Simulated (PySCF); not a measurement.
# C2H8BFS: core binding energies at several levels of theory, part 3 of 4

PySCF 2.14.0. Atoms count from 0.

**7. Core holes by ΔSCF: HF, X2C**

The job: settings as JSON, then the geometry in Å.

```
{"job": {"kind": "xps", "xc": "HF"}, "charge": 0, "multiplicity": 1}
B      1.552771    -0.623938     0.535445
S      0.302102     0.043621    -0.799404
C     -0.306418     1.596636    -0.124719
C     -1.140405    -1.005217    -0.467582
F     -2.210902    -0.604577    -1.193409
H      0.939382    -0.602899     1.592880
H      1.828657    -1.734875     0.112186
H      2.471782     0.172903     0.454347
H     -1.206184     1.899259    -0.675660
H     -0.510921     1.476835     0.948578
H      0.489628     2.338569    -0.268110
H     -1.362454    -0.949903     0.610425
H     -0.835513    -2.027022    -0.741928
```

Level: delta-SCF UKS HF, pcX-2 on the ionised atom, pcseg-1 elsewhere, spin-free X2C.

Output:

```text
ground state, core basis on atom 0 (B), 145 functions
  cycle   1  E = -602.90177613  |g| = 6.29e-01
  cycle   2  E = -602.99330872  |g| = 3.43e-01
  cycle   3  E = -603.01744914  |g| = 5.99e-02
  cycle   4  E = -603.01883296  |g| = 1.99e-02
  cycle   5  E = -603.01895177  |g| = 4.27e-03
  cycle   6  E = -603.01896311  |g| = 1.15e-03
  cycle   7  E = -603.01896405  |g| = 3.53e-04
  E(ground) = -603.01896405 Eh
hole in B 1s of atom 0
  cycle   1  E = -595.46839065  |g| = 1.16e+00
  cycle   2  E = -595.77379699  |g| = 5.07e-01
  cycle   3  E = -595.88572800  |g| = 9.43e-02
  cycle   4  E = -595.89045672  |g| = 2.02e-02
  cycle   5  E = -595.89091517  |g| = 1.29e-02
  cycle   6  E = -595.89131911  |g| = 7.88e-03
  cycle   7  E = -595.89154009  |g| = 3.43e-03
  cycle   8  E = -595.89157691  |g| = 1.38e-03
  cycle   9  E = -595.89158279  |g| = 8.03e-04
  cycle  10  E = -595.89158548  |g| = 4.77e-04
  E(ion) = -595.89158548 Eh   <S^2> = 0.7937   hole on atom = 1.000   binding energy = 193.946 eV
ground state, core basis on atom 1 (S), 156 functions
  cycle   1  E = -603.16820118  |g| = 9.98e-02
  cycle   2  E = -603.16848973  |g| = 9.73e-03
  cycle   3  E = -603.16850844  |g| = 3.05e-03
  cycle   4  E = -603.16851140  |g| = 1.11e-03
  cycle   5  E = -603.16851209  |g| = 3.86e-04
  E(ground) = -603.16851209 Eh
hole in S 1s of atom 1
  cycle   1  E = -510.85692638  |g| = 5.05e+00
  cycle   2  E = -511.86103212  |g| = 1.17e+00
  cycle   3  E = -512.02775224  |g| = 1.66e-01
  cycle   4  E = -512.03747810  |g| = 3.92e-02
  cycle   5  E = -512.03813771  |g| = 9.22e-03
  cycle   6  E = -512.03820788  |g| = 4.16e-03
  cycle   7  E = -512.03823169  |g| = 1.87e-03
  cycle   8  E = -512.03823920  |g| = 1.06e-03
  cycle   9  E = -512.03824199  |g| = 5.31e-04
  cycle  10  E = -512.03824290  |g| = 1.26e-04
  E(ion) = -512.03824290 Eh   <S^2> = 0.7547   hole on atom = 1.000   binding energy = 2479.781 eV
hole in S 2p of atom 1
  cycle   1  E = -596.46497086  |g| = 1.50e+00
  cycle   2  E = -596.80721854  |g| = 5.88e-01
  cycle   3  E = -596.88783715  |g| = 5.06e-02
  cycle   4  E = -596.88932516  |g| = 2.14e-02
  cycle   5  E = -596.88958993  |g| = 7.25e-03
  cycle   6  E = -596.88964300  |g| = 3.03e-03
  cycle   7  E = -596.88965715  |g| = 1.23e-03
  cycle   8  E = -596.88966003  |g| = 7.14e-04
  cycle   9  E = -596.88966128  |g| = 3.63e-04
  E(ion) = -596.88966128 Eh   <S^2> = 0.7576   hole on atom = 1.001   binding energy = 170.856 eV
  2p3/2 = 170.479 eV   2p1/2 = 171.664 eV
ground state, core basis on atom 2 (C), 145 functions
  cycle   1  E = -603.02604830  |g| = 2.50e-02
  cycle   2  E = -603.02612920  |g| = 4.93e-03
  cycle   3  E = -603.02613759  |g| = 2.19e-03
  cycle   4  E = -603.02613933  |g| = 7.12e-04
  cycle   5  E = -603.02613967  |g| = 2.30e-04
  E(ground) = -603.02613967 Eh
hole in C 1s of atom 2
  cycle   1  E = -591.73092643  |g| = 1.49e+00
  cycle   2  E = -592.06253396  |g| = 8.14e-01
  cycle   3  E = -592.28518757  |g| = 1.14e-01
  cycle   4  E = -592.29118762  |g| = 2.41e-02
  cycle   5  E = -592.29189023  |g| = 1.56e-02
  cycle   6  E = -592.29237117  |g| = 9.38e-03
  cycle   7  E = -592.29259298  |g| = 4.14e-03
  cycle   8  E = -592.29264195  |g| = 1.58e-03
  cycle   9  E = -592.29264901  |g| = 7.53e-04
  cycle  10  E = -592.29265080  |g| = 4.14e-04
  E(ion) = -592.29265080 Eh   <S^2> = 0.7965   hole on atom = 1.000   binding energy = 292.073 eV
ground state, core basis on atom 3 (C), 145 functions
  cycle   1  E = -603.03160481  |g| = 3.60e-02
  cycle   2  E = -603.03179417  |g| = 8.61e-03
  cycle   3  E = -603.03180935  |g| = 4.01e-03
  cycle   4  E = -603.03181311  |g| = 6.31e-04
  cycle   5  E = -603.03181326  |g| = 2.64e-04
  E(ground) = -603.03181326 Eh
hole in C 1s of atom 3
  cycle   1  E = -591.65136634  |g| = 1.49e+00
  cycle   2  E = -591.95055786  |g| = 8.81e-01
  cycle   3  E = -592.19980806  |g| = 1.53e-01
  cycle   4  E = -592.20917158  |g| = 4.49e-02
  cycle   5  E = -592.21031588  |g| = 2.06e-02
  cycle   6  E = -592.21104091  |g| = 1.30e-02
  cycle   7  E = -592.21154498  |g| = 6.47e-03
  cycle   8  E = -592.21168949  |g| = 2.62e-03
  cycle   9  E = -592.21170994  |g| = 1.16e-03
  cycle  10  E = -592.21171360  |g| = 5.90e-04
  cycle  11  E = -592.21171463  |g| = 2.75e-04
  E(ion) = -592.21171463 Eh   <S^2> = 0.8111   hole on atom = 1.000   binding energy = 294.430 eV
ground state, core basis on atom 4 (F), 145 functions
  cycle   1  E = -603.08049011  |g| = 3.92e-02
  cycle   2  E = -603.08058456  |g| = 9.04e-03
  cycle   3  E = -603.08059482  |g| = 4.84e-03
  cycle   4  E = -603.08059815  |g| = 5.82e-04
  cycle   5  E = -603.08059834  |g| = 1.60e-04
  E(ground) = -603.08059834 Eh
hole in F 1s of atom 4
  cycle   1  E = -576.73060949  |g| = 2.56e+00
  cycle   2  E = -577.39609896  |g| = 1.17e+00
  cycle   3  E = -577.62247200  |g| = 8.53e-02
  cycle   4  E = -577.62456498  |g| = 1.85e-02
  cycle   5  E = -577.62482097  |g| = 8.07e-03
  cycle   6  E = -577.62487556  |g| = 2.41e-03
  cycle   7  E = -577.62488104  |g| = 7.74e-04
  cycle   8  E = -577.62488169  |g| = 3.10e-04
  E(ion) = -577.62488169 Eh   <S^2> = 0.7615   hole on atom = 1.000   binding energy = 692.685 eV
```

It took 21 s on 1 thread of Arm Neoverse V2, shared host; peak memory 0.51 GiB.

Binding energies by hole, beside the orbital energy of the ground state; the difference holds orbital relaxation and, for a density functional, its self-interaction error:

```
     hole  stands for                environment  ΔSCF (eV; 2p as the shell's mean)  −ε (eV)   ⟨S²⟩
B1s on B0          B0     boron bonded to S, 3 H                             193.95    205.5  0.794
S1s on S1          S1    sulfur bonded to 2 C, B                            2479.78   2511.9  0.755
S2p on S1          S1    sulfur bonded to 2 C, B                             170.87    182.4  0.758
C1s on C2          C2  methyl carbon bonded to S                             292.07    307.4  0.797
C1s on C3          C3  sp3 CH2 bonded to F and S                             294.43    309.7  0.811
F1s on F4          F4  fluorine on an sp3 carbon                             692.69    717.0  0.762
```

With the spin-orbit splitting: S1 2p3/2 170.48, 2p1/2 171.66 eV. The table gives each 2p level as the mean over the whole 2p shell (two parts 2p3/2, one part 2p1/2), which differs a little from the single hole in the log.

**8. Core-electron binding energies: SCAN, X2C**

Same as in step 7 but for these lines:

```diff
@@ -1,2 +1,2 @@
-{"job": {"kind": "xps", "xc": "HF"}, "charge": 0, "multiplicity": 1}
+{"job": {"kind": "xps", "basis": "pcX-1"}, "charge": 0, "multiplicity": 1}
 B      1.552771    -0.623938     0.535445
```

Level: delta-SCF UKS SCAN, pcX-1 on the ionised atom, pcseg-1 elsewhere, spin-free X2C.

Output:

```text
ground state, core basis on atom 0 (B), 124 functions
  cycle   1  E = -604.77459491  |g| = 5.38e-01
  cycle   2  E = -604.70643956  |g| = 7.83e-01
  cycle   3  E = -604.84730137  |g| = 1.16e-01
  cycle   4  E = -604.85004675  |g| = 3.24e-02
  cycle   5  E = -604.85026305  |g| = 1.19e-02
  cycle   6  E = -604.85029274  |g| = 4.61e-03
  cycle   7  E = -604.85029723  |g| = 1.37e-03
  cycle   8  E = -604.85029952  |g| = 3.40e-04
  E(ground) = -604.86815471 Eh
hole in B 1s of atom 0
  cycle   1  E = -597.29855981  |g| = 1.17e+00
  cycle   2  E = -596.60857808  |g| = 1.50e+00
  cycle   3  E = -597.65902230  |g| = 3.20e-01
  cycle   4  E = -597.70617539  |g| = 1.63e-01
  cycle   5  E = -597.71776228  |g| = 4.05e-02
  cycle   6  E = -597.71824429  |g| = 1.84e-02
  cycle   7  E = -597.71838074  |g| = 7.36e-03
  cycle   8  E = -597.71841808  |g| = 2.13e-03
  cycle   9  E = -597.71842139  |g| = 1.17e-03
  cycle  10  E = -597.71842426  |g| = 6.01e-04
  cycle  11  E = -597.71842483  |g| = 2.09e-04
  E(ion) = -597.73740604 Eh   <S^2> = 0.7750   hole on atom = 1.000   binding energy = 194.038 eV
ground state, core basis on atom 1 (S), 136 functions
  cycle   1  E = -604.99707850  |g| = 2.61e-01
  cycle   2  E = -604.99707010  |g| = 3.49e-02
  cycle   3  E = -604.99682645  |g| = 4.63e-02
  cycle   4  E = -604.99738440  |g| = 4.58e-03
  cycle   5  E = -604.99738492  |g| = 2.91e-03
  cycle   6  E = -604.99738550  |g| = 2.56e-04
  E(ground) = -604.99797911 Eh
hole in S 1s of atom 1
  cycle   1  E = -512.69493712  |g| = 5.08e+00
  cycle   2  E = -512.57338866  |g| = 2.36e+00
  cycle   3  E = -513.05307658  |g| = 1.27e+00
  cycle   4  E = -513.86027761  |g| = 3.46e-01
  cycle   5  E = -513.88763765  |g| = 2.24e-01
  cycle   6  E = -513.90696957  |g| = 3.16e-02
  cycle   7  E = -513.90722068  |g| = 1.61e-02
  cycle   8  E = -513.90734666  |g| = 4.26e-03
  cycle   9  E = -513.90735336  |g| = 1.91e-03
  cycle  10  E = -513.90735480  |g| = 2.52e-04
  E(ion) = -513.90048189 Eh   <S^2> = 0.7515   hole on atom = 1.000   binding energy = 2478.889 eV
hole in S 2p of atom 1
  cycle   1  E = -598.25267220  |g| = 1.52e+00
  cycle   2  E = -597.84945650  |g| = 1.50e+00
  cycle   3  E = -598.58674063  |g| = 4.52e-01
  cycle   4  E = -598.68249780  |g| = 1.71e-01
  cycle   5  E = -598.68838482  |g| = 9.23e-02
  cycle   6  E = -598.69187864  |g| = 1.21e-02
  cycle   7  E = -598.69193670  |g| = 6.54e-03
  cycle   8  E = -598.69196146  |g| = 1.39e-03
  cycle   9  E = -598.69196280  |g| = 9.93e-04
  cycle  10  E = -598.69196441  |g| = 2.28e-04
  E(ion) = -598.69957997 Eh   <S^2> = 0.7529   hole on atom = 1.001   binding energy = 171.388 eV
  2p3/2 = 171.168 eV   2p1/2 = 172.413 eV
ground state, core basis on atom 2 (C), 124 functions
  cycle   1  E = -604.85024940  |g| = 6.04e-02
  cycle   2  E = -604.84915872  |g| = 8.58e-02
  cycle   3  E = -604.85110891  |g| = 7.23e-03
  cycle   4  E = -604.85111893  |g| = 4.16e-03
  cycle   5  E = -604.85112297  |g| = 1.03e-03
  cycle   6  E = -604.85112358  |g| = 1.90e-04
  E(ground) = -604.86732056 Eh
hole in C 1s of atom 2
  cycle   1  E = -593.55105143  |g| = 1.50e+00
  cycle   2  E = -592.21118256  |g| = 2.07e+00
  cycle   3  E = -593.96850119  |g| = 4.92e-01
  cycle   4  E = -594.07086106  |g| = 2.64e-01
  cycle   5  E = -594.11549261  |g| = 7.46e-02
  cycle   6  E = -594.11827227  |g| = 1.95e-02
  cycle   7  E = -594.11850419  |g| = 6.78e-03
  cycle   8  E = -594.11852864  |g| = 3.86e-03
  cycle   9  E = -594.11853740  |g| = 1.39e-03
  cycle  10  E = -594.11853984  |g| = 8.20e-04
  cycle  11  E = -594.11854112  |g| = 2.79e-04
  E(ion) = -594.13560717 Eh   <S^2> = 0.7734   hole on atom = 1.000   binding energy = 292.025 eV
ground state, core basis on atom 3 (C), 124 functions
  cycle   1  E = -604.85018354  |g| = 4.72e-02
  cycle   2  E = -604.84947438  |g| = 6.87e-02
  cycle   3  E = -604.85067918  |g| = 7.26e-03
  cycle   4  E = -604.85069267  |g| = 3.71e-03
  cycle   5  E = -604.85069411  |g| = 1.23e-03
  cycle   6  E = -604.85069661  |g| = 7.41e-05
  E(ground) = -604.86682733 Eh
hole in C 1s of atom 3
  cycle   1  E = -593.47323520  |g| = 1.50e+00
  cycle   2  E = -589.07217143  |g| = 2.90e+00
  cycle   3  E = -593.55180379  |g| = 9.62e-01
  cycle   4  E = -593.95305282  |g| = 4.80e-01
  cycle   5  E = -594.02014271  |g| = 1.97e-01
  cycle   6  E = -594.03485762  |g| = 6.62e-02
  cycle   7  E = -594.03723897  |g| = 1.08e-02
  cycle   8  E = -594.03730642  |g| = 6.37e-03
  cycle   9  E = -594.03733775  |g| = 2.15e-03
  cycle  10  E = -594.03734136  |g| = 1.01e-03
  cycle  11  E = -594.03734294  |g| = 7.07e-04
  cycle  12  E = -594.03734410  |g| = 2.19e-04
  E(ion) = -594.05522230 Eh   <S^2> = 0.7771   hole on atom = 1.000   binding energy = 294.199 eV
ground state, core basis on atom 4 (F), 124 functions
  cycle   1  E = -604.84751823  |g| = 4.76e-02
  cycle   2  E = -604.84712674  |g| = 5.34e-02
  cycle   3  E = -604.84784441  |g| = 1.20e-02
  cycle   4  E = -604.84787580  |g| = 4.52e-03
  cycle   5  E = -604.84788179  |g| = 9.11e-04
  cycle   6  E = -604.84788187  |g| = 1.58e-04
  E(ground) = -604.86636384 Eh
hole in F 1s of atom 4
  cycle   1  E = -578.47807224  |g| = 2.57e+00
  cycle   2  E = -576.77536631  |g| = 2.56e+00
  cycle   3  E = -578.58053653  |g| = 1.08e+00
  cycle   4  E = -579.30445281  |g| = 3.27e-01
  cycle   5  E = -579.34749548  |g| = 9.95e-02
  cycle   6  E = -579.35162421  |g| = 3.75e-02
  cycle   7  E = -579.35252974  |g| = 4.57e-03
  cycle   8  E = -579.35254321  |g| = 1.61e-03
  cycle   9  E = -579.35254365  |g| = 4.58e-04
  E(ion) = -579.37717063 Eh   <S^2> = 0.7568   hole on atom = 1.000   binding energy = 693.596 eV
```

It took 29 s on 1 thread of Arm Neoverse V2, shared host; peak memory 0.51 GiB.

The holes in one table. −ε is the ground-state orbital energy:

```
     hole  stands for                environment  ΔSCF (eV; 2p as the shell's mean)  −ε (eV)   ⟨S²⟩
B1s on B0          B0     boron bonded to S, 3 H                             194.04    178.5  0.775
S1s on S1          S1    sulfur bonded to 2 C, B                            2478.89   2416.7  0.752
S2p on S1          S1    sulfur bonded to 2 C, B                             171.58    159.9  0.753
C1s on C2          C2  methyl carbon bonded to S                             292.02    275.1  0.773
C1s on C3          C3  sp3 CH2 bonded to F and S                             294.20    277.2  0.777
F1s on F4          F4  fluorine on an sp3 carbon                             693.60    667.1  0.757
```

With the spin-orbit splitting: S1 2p3/2 171.17, 2p1/2 172.41 eV. The table gives each 2p level as the mean over the whole 2p shell (two parts 2p3/2, one part 2p1/2), which differs a little from the single hole in the log.

(Part 3 of 4 ends here.)
